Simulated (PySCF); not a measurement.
# LaCl: the SCF solver's settings

Do solver options change the result for LaCl, or only the number of cycles?

Computed with PySCF 2.14.0. Level: each script names its method and basis.

1 further run of the same task is left out (for a known fault of the program).

### Step 1. Where the work starts

LaCl: 2 atoms, charge 0, spin multiplicity 1.

Bond lengths: La1–Cl2 2.565 Å.

### Step 2. The base run

Input file input.py:

```python
from pyscf import gto, scf, mp

mol = gto.M(
    atom='La 0 0 0; Cl 0 0 2.565',
    basis='sbkjc',
    ecp={'La': 'sbkjc', 'Cl': 'sbkjc'},
    charge=0,
    spin=0,
    verbose=4,
)
mf = scf.UHF(mol)
mf.level_shift = 0.3
mf.kernel()
mp.MP2(mf).kernel()
mf.dip_moment()
print('orbital energies (hartree):', [e[max(0, n-3):n+3].round(4) for e, n in zip(mf.mo_energy, mol.nelec)])
```

Command:

```console
$ python input.py
```

The log of this run is left out.

In short: E(SCF) = -45.811210 Eh, E(MP2) − E(SCF) = -0.17823 Eh, μ = 5.02 D (of the SCF density).

The bond length is a typed value, not an optimised one.

### Step 3. Damping 0.95

Edit 1 changes damping: none → 0.95.

input.py: that of step 2 with these lines changed.

```diff
@@ -12,2 +12,4 @@
 mf.level_shift = 0.3
+mf.damp = 0.95
+mf.diis_start_cycle = 8
 mf.kernel()
```

Command:

```console
$ python input.py
```

The log of the run (excerpt; [...] marks lines left out):

```text
PySCF version 2.14.0

[INPUT] verbose = 4
[INPUT] num. atoms = 2
[INPUT] num. electrons = 18
[INPUT] charge = 0
[INPUT] spin (= nelec alpha-beta = 2S) = 0
[INPUT] symmetry False subgroup None
[INPUT] Mole.unit = angstrom
[INPUT] Symbol           X                Y                Z      unit          X                Y                Z       unit  Magmom
[INPUT]  1 La     0.000000000000   0.000000000000   0.000000000000 AA    0.000000000000   0.000000000000   0.000000000000 Bohr   0.0
[INPUT]  2 Cl     0.000000000000   0.000000000000   2.565000000000 AA    0.000000000000   0.000000000000   4.847147509509 Bohr   0.0

nuclear repulsion = 15.8856316728421
number of shells = 15
number of NR pGTOs = 77
number of NR cGTOs = 39
basis = sbkjc
ecp = {'La': 'sbkjc', 'Cl': 'sbkjc'}

******** <class 'pyscf.scf.uhf.UHF'> ********
method = UHF
initial guess = minao
damping factor = 0.95
level_shift factor = 0.3
DIIS = <class 'pyscf.scf.diis.CDIIS'>
diis_start_cycle = 8
diis_space = 8
diis_damp = 0
SCF conv_tol = 1e-09
SCF conv_tol_grad = None
SCF max_cycles = 50
direct_scf = True
direct_scf_tol = 1e-13
number electrons alpha = 9  beta = 9
Set gradient conv threshold to 3.16228e-05
init E= -44.2668907910943
[... the frontier-level lines of each cycle are left out ...]
cycle= 1 E= -45.6780884335607  delta_E= -1.41  |g|= 0.346  |ddm|= 2.56
cycle= 2 E= -45.6857964315198  delta_E= -0.00771  |g|= 0.333  |ddm|= 0.0287
cycle= 3 E= -45.6916326707551  delta_E= -0.00584  |g|= 0.322  |ddm|= 0.0214
cycle= 4 E= -45.6963292397206  delta_E= -0.0047  |g|= 0.312  |ddm|= 0.0173
cycle= 5 E= -45.7002565793069  delta_E= -0.00393  |g|= 0.304  |ddm|= 0.0146
cycle= 6 E= -45.7036299335006  delta_E= -0.00337  |g|= 0.296  |ddm|= 0.0127
cycle= 7 E= -45.7065857596423  delta_E= -0.00296  |g|= 0.29  |ddm|= 0.0113
cycle= 8 E= -45.7931509140549  delta_E= -0.0866  |g|= 0.0743  |ddm|= 0.551
cycle= 9 E= -45.802330222513  delta_E= -0.00918  |g|= 0.0386  |ddm|= 0.208
cycle= 10 E= -45.8061631441641  delta_E= -0.00383  |g|= 0.0235  |ddm|= 0.138
[... 8 lines of further cycles left out ...]
cycle= 19 E= -45.8112046049764  delta_E= -8.64e-06  |g|= 0.00107  |ddm|= 0.00737
cycle= 20 E= -45.8112079664886  delta_E= -3.36e-06  |g|= 0.000673  |ddm|= 0.00435
cycle= 21 E= -45.8112092123932  delta_E= -1.25e-06  |g|= 0.000418  |ddm|= 0.0026
cycle= 22 E= -45.811209678579  delta_E= -4.66e-07  |g|= 0.000249  |ddm|= 0.00159
cycle= 23 E= -45.8112098463655  delta_E= -1.68e-07  |g|= 0.00015  |ddm|= 0.00104
cycle= 24 E= -45.8112099052335  delta_E= -5.89e-08  |g|= 8.69e-05  |ddm|= 0.000645
cycle= 25 E= -45.8112099255482  delta_E= -2.03e-08  |g|= 5.11e-05  |ddm|= 0.000389
cycle= 26 E= -45.8112099327589  delta_E= -7.21e-09  |g|= 3.07e-05  |ddm|= 0.000234
cycle= 27 E= -45.8112099352342  delta_E= -2.48e-09  |g|= 1.79e-05  |ddm|= 0.000142
cycle= 28 E= -45.8112099360323  delta_E= -7.98e-10  |g|= 9.74e-06  |ddm|= 8.16e-05
Extra cycle  E= -45.8112099363317  delta_E= -2.99e-10  |g|= 4.58e-06  |ddm|= 7.12e-05
converged SCF energy = -45.8112099363317  <S^2> = -3.5527137e-15  2S+1 = 1

******** <class 'pyscf.mp.ump2.UMP2'> ********
nocc = (np.int64(9), np.int64(9)), nmo = (39, 39)
E(UMP2) = -45.9894439197367  E_corr = -0.178233983405012
E(SCS-UMP2) = -45.9813043301189  E_corr = -0.170094393787189
E_corr(same-spin) = -0.0505227534217225
E_corr(oppo-spin) = -0.12771122998329
Dipole moment(X, Y, Z, Debye):  0.00000,  0.00000, -5.02212
orbital energies (hartree): [array([-0.4404, -0.4404, -0.2071,  0.0046,  0.0047,  0.0047]), array([-0.4404, -0.4404, -0.2071,  0.0046,  0.0047,  0.0047])]
```

It took 2.3 s on 1 thread, shared host.

Outcome: E(SCF) = -45.811210 Eh (no change), 28 cycles, E(MP2) − E(SCF) = -0.17823 Eh, μ = 5.02 D (of the SCF density).

The script also starts DIIS later, which adds to the count of cycles.

### Step 4. DIIS space 20

Edit 2 changes DIIS space: default → 20.

input.py: that of step 2 with these lines changed.

```diff
@@ -12,2 +12,3 @@
 mf.level_shift = 0.3
+mf.diis_space = 20
 mf.kernel()
```

Command:

```console
$ python input.py
```

The log of the run:

```text
[... 23 set-up lines left out, the same as in an earlier log ...]
damping factor = 0
[... 2 set-up lines left out, the same as in an earlier log ...]
diis_start_cycle = 1
diis_space = 20
[... 8 set-up lines left out, the same as in an earlier log ...]
init E= -44.2668907910943
[... the frontier-level lines of each cycle are left out ...]
cycle= 1 E= -45.6780884335607  delta_E= -1.41  |g|= 0.346  |ddm|= 2.56
cycle= 2 E= -45.7913647046208  delta_E= -0.113  |g|= 0.0801  |ddm|= 0.624
cycle= 3 E= -45.8017589670166  delta_E= -0.0104  |g|= 0.0402  |ddm|= 0.223
cycle= 4 E= -45.8058779508058  delta_E= -0.00412  |g|= 0.0244  |ddm|= 0.144
cycle= 5 E= -45.8081157881402  delta_E= -0.00224  |g|= 0.0171  |ddm|= 0.108
cycle= 6 E= -45.8095752790894  delta_E= -0.00146  |g|= 0.0118  |ddm|= 0.0946
cycle= 7 E= -45.8104329678069  delta_E= -0.000858  |g|= 0.00823  |ddm|= 0.0792
cycle= 8 E= -45.8108331516558  delta_E= -0.0004  |g|= 0.00585  |ddm|= 0.0532
cycle= 9 E= -45.8110451175435  delta_E= -0.000212  |g|= 0.00434  |ddm|= 0.0422
cycle= 10 E= -45.8111391826032  delta_E= -9.41e-05  |g|= 0.00307  |ddm|= 0.0271
cycle= 11 E= -45.8111816086351  delta_E= -4.24e-05  |g|= 0.00222  |ddm|= 0.0184
cycle= 12 E= -45.8111990610953  delta_E= -1.75e-05  |g|= 0.00151  |ddm|= 0.0112
cycle= 13 E= -45.8112060413453  delta_E= -6.98e-06  |g|= 0.00096  |ddm|= 0.00655
cycle= 14 E= -45.8112085236337  delta_E= -2.48e-06  |g|= 0.000598  |ddm|= 0.00378
cycle= 15 E= -45.8112094405397  delta_E= -9.17e-07  |g|= 0.000343  |ddm|= 0.00238
cycle= 16 E= -45.8112097563483  delta_E= -3.16e-07  |g|= 0.000204  |ddm|= 0.00141
cycle= 17 E= -45.8112098738212  delta_E= -1.17e-07  |g|= 0.00012  |ddm|= 0.000945
cycle= 18 E= -45.8112099145422  delta_E= -4.07e-08  |g|= 7e-05  |ddm|= 0.00056
cycle= 19 E= -45.8112099287459  delta_E= -1.42e-08  |g|= 4.14e-05  |ddm|= 0.000325
cycle= 20 E= -45.8112099337325  delta_E= -4.99e-09  |g|= 2.45e-05  |ddm|= 0.00019
cycle= 21 E= -45.8112099354808  delta_E= -1.75e-09  |g|= 1.46e-05  |ddm|= 0.000109
cycle= 22 E= -45.8112099360907  delta_E= -6.1e-10  |g|= 8.63e-06  |ddm|= 6.33e-05
Extra cycle  E= -45.8112099363258  delta_E= -2.35e-10  |g|= 4.36e-06  |ddm|= 5.69e-05
converged SCF energy = -45.8112099363258  <S^2> = -5.3290705e-15  2S+1 = 1

******** <class 'pyscf.mp.ump2.UMP2'> ********
nocc = (np.int64(9), np.int64(9)), nmo = (39, 39)
E(UMP2) = -45.9894441202881  E_corr = -0.178234183962251
E(SCS-UMP2) = -45.9813045166159  E_corr = -0.170094580290055
E_corr(same-spin) = -0.0505228159207461
E_corr(oppo-spin) = -0.127711368041505
Dipole moment(X, Y, Z, Debye):  0.00000,  0.00000, -5.02210
orbital energies (hartree): [array([-0.4404, -0.4404, -0.2071,  0.0046,  0.0047,  0.0047]), array([-0.4404, -0.4404, -0.2071,  0.0046,  0.0047,  0.0047])]
```

It took 2.1 s on 1 thread, shared host.

Outcome: E(SCF) = -45.811210 Eh (no change), 22 cycles, E(MP2) − E(SCF) = -0.17823 Eh, μ = 5.02 D (of the SCF density).

### Step 5. Initial guess random

Edit 3 changes initial guess: minao → random.

input.py: that of step 2 with these lines changed.

```diff
@@ -11,2 +11,3 @@
 mf = scf.UHF(mol)
+mf.init_guess = 'random'
 mf.level_shift = 0.3
```

Command:

```console
$ python input.py
```

The log of the run:

```text
[... 22 set-up lines left out, the same as in an earlier log ...]
initial guess = random
[... 13 set-up lines left out, the same as in an earlier log ...]
init E= -44.2668907910943
[... the frontier-level lines of each cycle are left out ...]
cycle= 1 E= -45.6780884335607  delta_E= -1.41  |g|= 0.346  |ddm|= 2.56
cycle= 2 E= -45.7913647046208  delta_E= -0.113  |g|= 0.0801  |ddm|= 0.624
cycle= 3 E= -45.8017589670166  delta_E= -0.0104  |g|= 0.0402  |ddm|= 0.223
cycle= 4 E= -45.8058779508058  delta_E= -0.00412  |g|= 0.0244  |ddm|= 0.144
cycle= 5 E= -45.8081157881402  delta_E= -0.00224  |g|= 0.0171  |ddm|= 0.108
cycle= 6 E= -45.8095752790894  delta_E= -0.00146  |g|= 0.0118  |ddm|= 0.0946
cycle= 7 E= -45.8104329678069  delta_E= -0.000858  |g|= 0.00823  |ddm|= 0.0792
cycle= 8 E= -45.8108331516558  delta_E= -0.0004  |g|= 0.00585  |ddm|= 0.0532
cycle= 9 E= -45.8110451175435  delta_E= -0.000212  |g|= 0.00434  |ddm|= 0.0422
cycle= 10 E= -45.8111392471696  delta_E= -9.41e-05  |g|= 0.00306  |ddm|= 0.0272
cycle= 11 E= -45.8111811313363  delta_E= -4.19e-05  |g|= 0.00219  |ddm|= 0.018
cycle= 12 E= -45.8111989019065  delta_E= -1.78e-05  |g|= 0.00153  |ddm|= 0.0115
cycle= 13 E= -45.8112060609553  delta_E= -7.16e-06  |g|= 0.000967  |ddm|= 0.00669
cycle= 14 E= -45.8112085792452  delta_E= -2.52e-06  |g|= 0.000595  |ddm|= 0.00387
cycle= 15 E= -45.8112094637295  delta_E= -8.84e-07  |g|= 0.000346  |ddm|= 0.00238
cycle= 16 E= -45.8112097640706  delta_E= -3e-07  |g|= 0.000202  |ddm|= 0.00143
cycle= 17 E= -45.8112098745413  delta_E= -1.1e-07  |g|= 0.000119  |ddm|= 0.000909
cycle= 18 E= -45.8112099144497  delta_E= -3.99e-08  |g|= 6.76e-05  |ddm|= 0.0006
cycle= 19 E= -45.8112099284041  delta_E= -1.4e-08  |g|= 4.03e-05  |ddm|= 0.000353
cycle= 20 E= -45.811209933539  delta_E= -5.13e-09  |g|= 2.39e-05  |ddm|= 0.000212
cycle= 21 E= -45.8112099354095  delta_E= -1.87e-09  |g|= 1.49e-05  |ddm|= 0.000123
cycle= 22 E= -45.8112099360789  delta_E= -6.69e-10  |g|= 9.22e-06  |ddm|= 7.11e-05
Extra cycle  E= -45.8112099363332  delta_E= -2.54e-10  |g|= 4.37e-06  |ddm|= 6.13e-05
converged SCF energy = -45.8112099363332  <S^2> = -5.3290705e-15  2S+1 = 1

******** <class 'pyscf.mp.ump2.UMP2'> ********
nocc = (np.int64(9), np.int64(9)), nmo = (39, 39)
E(UMP2) = -45.9894440367005  E_corr = -0.178234100367295
E(SCS-UMP2) = -45.9813044384528  E_corr = -0.170094502119579
E_corr(same-spin) = -0.0505227903705863
E_corr(oppo-spin) = -0.127711309996709
Dipole moment(X, Y, Z, Debye): -0.00000,  0.00000, -5.02212
orbital energies (hartree): [array([-0.4404, -0.4404, -0.2071,  0.0046,  0.0047,  0.0047]), array([-0.4404, -0.4404, -0.2071,  0.0046,  0.0047,  0.0047])]
```

Run time: 2.3 s. Hardware: 1 thread, shared host.

Result: E(SCF) = -45.811210 Eh (no change), 22 cycles, E(MP2) − E(SCF) = -0.17823 Eh, μ = 5.02 D (of the SCF density).

### Step 6. All runs together

```csv
run,E(SCF) (hartree),from base (eV),cycles,gap (eV),SCF dipole (D),after the SCF
base,-45.811210,0,22,5.76,5.02,MP2 correlation -4.850 eV
damping 0.95,-45.811210,0.0000,28,5.76,5.02,MP2 correlation -4.850 eV
DIIS space 20,-45.811210,0.0000,22,5.76,5.02,MP2 correlation -4.850 eV
initial guess random,-45.811210,0.0000,22,5.76,5.02,MP2 correlation -4.850 eV
```

Wall time on 1 thread, shared host, start-up included: base 2.2 s; damping 0.95 2.3 s; DIIS space 20 2.1 s; initial guess random 2.3 s.

Distance from each run's final energy (log10 hartree) by cycle:

```csv
run,cycle 1,cycle 2,cycle 3,cycle 5,cycle 8,cycle 12
base,-0.9,-1.7,-2.0,-2.5,-3.4,-5.0
damping 0.95,-0.9,-0.9,-0.9,-1.0,-1.7,-2.8
DIIS space 20,-0.9,-1.7,-2.0,-2.5,-3.4,-5.0
initial guess random,-0.9,-1.7,-2.0,-2.5,-3.4,-5.0
```

**Reading.** The SCF energy stays the same, to the digits that matter, with damping 0.95 or DIIS space 20 or initial guess random. PySCF falls back to minao for a guess that it doesn't know or can't read, so that run repeats the base. The base needs 22 cycles and the run with damping 0.95 needs 28.
